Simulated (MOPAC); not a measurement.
# A MOPAC job on C2H5AlF (SMILES C[CH2][Al][F])

Aim: vibrational wavenumbers of C2H5AlF.

The calculation is run with MOPAC 23.2.5.

6 further runs of the same task are left out: 2 that didn't finish, 4 set aside as unsound or not needed.

## Step 1: The molecule

C2H5AlF: 9 atoms, total charge 0, spin state doublet. SMILES: `C[CH2][Al][F]`. All atoms were displaced at random from a relaxed shape.

Bond lengths: C1–C2 1.771 Å, C2–Al3 1.934 Å, Al3–F4 1.554 Å, C1–H5 1.020 Å, C1–H6 1.160 Å, C1–H7 0.961 Å, C2–H8 0.920 Å, C2–H9 1.044 Å. Some angles: C1–C2–Al3 103.0°, C2–Al3–F4 147.4°, C1–C2–H8 93.2°, C1–C2–H9 111.5°, Al3–C2–H8 127.0°, Al3–C2–H9 113.7°, C2–C1–H5 106.7°, C2–C1–H6 116.7°, C2–C1–H7 105.8°, H8–C2–H9 105.9°.

## Step 2: The run

File mol.mop:

```
PM6-DH2X FORCE UHF THERMO EPS=4.71 ITRY=79 AUX(PRECISION=9) THREADS=1

C[CH2][Al][F]
C     0.000000  0    0.000000  0    0.000000  0   0   0   0
C     1.771124  1    0.000000  0    0.000000  0   1   0   0
Al    1.933731  1  102.954920  1    0.000000  0   2   1   0
F     1.554369  1  147.442120  1   27.830540  1   3   2   1
H     1.020079  1  106.665450  1   46.217960  1   1   2   3
H     1.160312  1  112.312420  1 -129.002530  1   1   5   2
H     0.960982  1   98.232900  1 -121.726930  1   1   5   6
H     0.919659  1   93.238460  1   71.532920  1   2   1   7
H     1.044381  1  105.937820  1 -113.464960  1   2   8   1
```

Launch:

```
$ mopac mol.mop
```

mol.out:

```text
MOPAC v23.2.5
PM6-DH2X CALCULATION RESULTS

 *  PM6-DH2X   - CORRECT DISPERSION, HALOGEN AND HYDROGEN BOND TERMS USING PM6-DH2X
 *  UHF        - UNRESTRICTED HARTREE-FOCK CALCULATION
 *  EPS=4.71   - USE COSMO IMPLICIT SOLVATION MODEL
 *  FORCE      - FORCE CALCULATION SPECIFIED
 *  THREADS=1  - MULTI-THREADING NOT USED
 *  ITRY=      - DO A MAXIMUM OF    79 ITERATIONS FOR SCF
 *  AUX        - OUTPUT AUXILIARY INFORMATION
 *  THERMO     - THERMODYNAMIC QUANTITIES TO BE CALCULATED
PM6-DH2X FORCE UHF THERMO EPS=4.71 ITRY=79 AUX(PRECISION=9) THREADS=1

 C[CH2][Al][F]
  ATOM    CHEMICAL      BOND LENGTH      BOND ANGLE     TWIST ANGLE
 NUMBER    SYMBOL       (ANGSTROMS)      (DEGREES)       (DEGREES)
   (I)                     NA:I           NB:NA:I       NC:NB:NA:I       NA    NB    NC
     1       C          0.00000000       0.0000000       0.0000000        0     0     0
     2       C          1.77112400  *    0.0000000       0.0000000        1     0     0
     3      Al          1.93373100  *  102.9549200  *    0.0000000        2     1     0
     4       F          1.55436900  *  147.4421200  *   27.8305400  *     3     2     1
     5       H          1.02007900  *  106.6654500  *   46.2179600  *     1     2     3
     6       H          1.16031200  *  112.3124200  * -129.0025300  *     1     5     2
     7       H          0.96098200  *   98.2329000  * -121.7269300  *     1     5     6
     8       H          0.91965900  *   93.2384600  *   71.5329200  *     2     1     7
     9       H          1.04438100  *  105.9378200  * -113.4649600  *     2     8     1

          CARTESIAN COORDINATES

    NO.       ATOM           X           Y           Z

     1         C          0.0000      0.0000      0.0000
     2         C          1.7711      0.0000      0.0000
     3        Al          2.2046      1.8845      0.0000
     4         F          1.7774      3.3271      0.3905
     5         H         -0.2925      0.6762     -0.7055
     6         H         -0.5209     -1.0283     -0.1326
     7         H         -0.2612      0.4947      0.7814
     8         H          1.8231     -0.5803      0.7116
     9         H          2.1542     -0.5187     -0.8216

           Empirical Formula: C2 H5 Al F  =     9 atoms

      MOLECULAR POINT GROUP   :   C1

          UHF CALCULATION, NO. OF ALPHA ELECTRONS =   12
                           NO. OF BETA  ELECTRONS =   11

          *********************************************
          *                                           *
          *                 WARNING                   *
          *                                           *
          *********************************************

          Dispersion parameters missing for Aluminum

          *********************************************
          *                                           *
          *              END OF WARNING               *
          *                                           *
          *********************************************

          HEAT OF FORMATION =     -20.149791 KCALS/MOLE

          CARTESIAN COORDINATE DERIVATIVES

   NUMBER  ATOM         X            Y            Z

     1       C    -86.661743    57.552613    52.172096
     2       C    140.349249   -39.893536    56.240990
     3      Al    -64.061865    77.568984    35.154895
     4       F     42.088979   -84.340456   -31.559413
     5       H     17.045578   -16.933181    51.906525
     6       H    -30.910157   -34.584655    -5.053355
     7       H     25.755129   -24.488021   -86.812189
     8       H    -34.433144    59.811603  -107.254918
     9       H     -9.172029     5.306652    35.205370

 DIPOLE           X         Y         Z       TOTAL
 POINT-CHG.     0.924    -1.590    -0.893     2.044
 HYBRID        -1.239    -0.004     0.503     1.337
 SUM           -0.315    -1.593    -0.389     1.670

          GRADIENT NORM = 301.82918

 THE GEOMETRY IS NOT AT A STATIONARY POINT ON THE POTENTIAL ENERGY SURFACE

 EITHER ADD 'LET' OR OPTIMIZE THE GEOMETRY SO THAT THE GEOMETRY IS AT A STATIONARY POINT.
 (FOR A TRANSITION STATE, USE 'TS', FOR A GROUND STATE DO A NORMAL GEOMETRY OPTIMIZATION)

          Gradient in FORCE is too large, geometry is not at a stationary point on the P.E.S.

 *                                                                                     *
 *     Error and normal termination messages reported in this calculation              *
 *                                                                                     *
 * Gradient in FORCE is too large, geometry is not at a stationary point on the P.E.S. *
 * JOB ENDED NORMALLY                                                                  *
 *                                                                                     *

 TOTAL JOB TIME:             0.02 SECONDS

 == MOPAC DONE ==
```

Wall time 0.06 s (1 thread of AMD EPYC 7R13 (Zen 3), shared host).

## Step 3: Diagnosis

The job stopped with an error part of the way.

What is wrong: vibrations are asked for away from a stationary point.
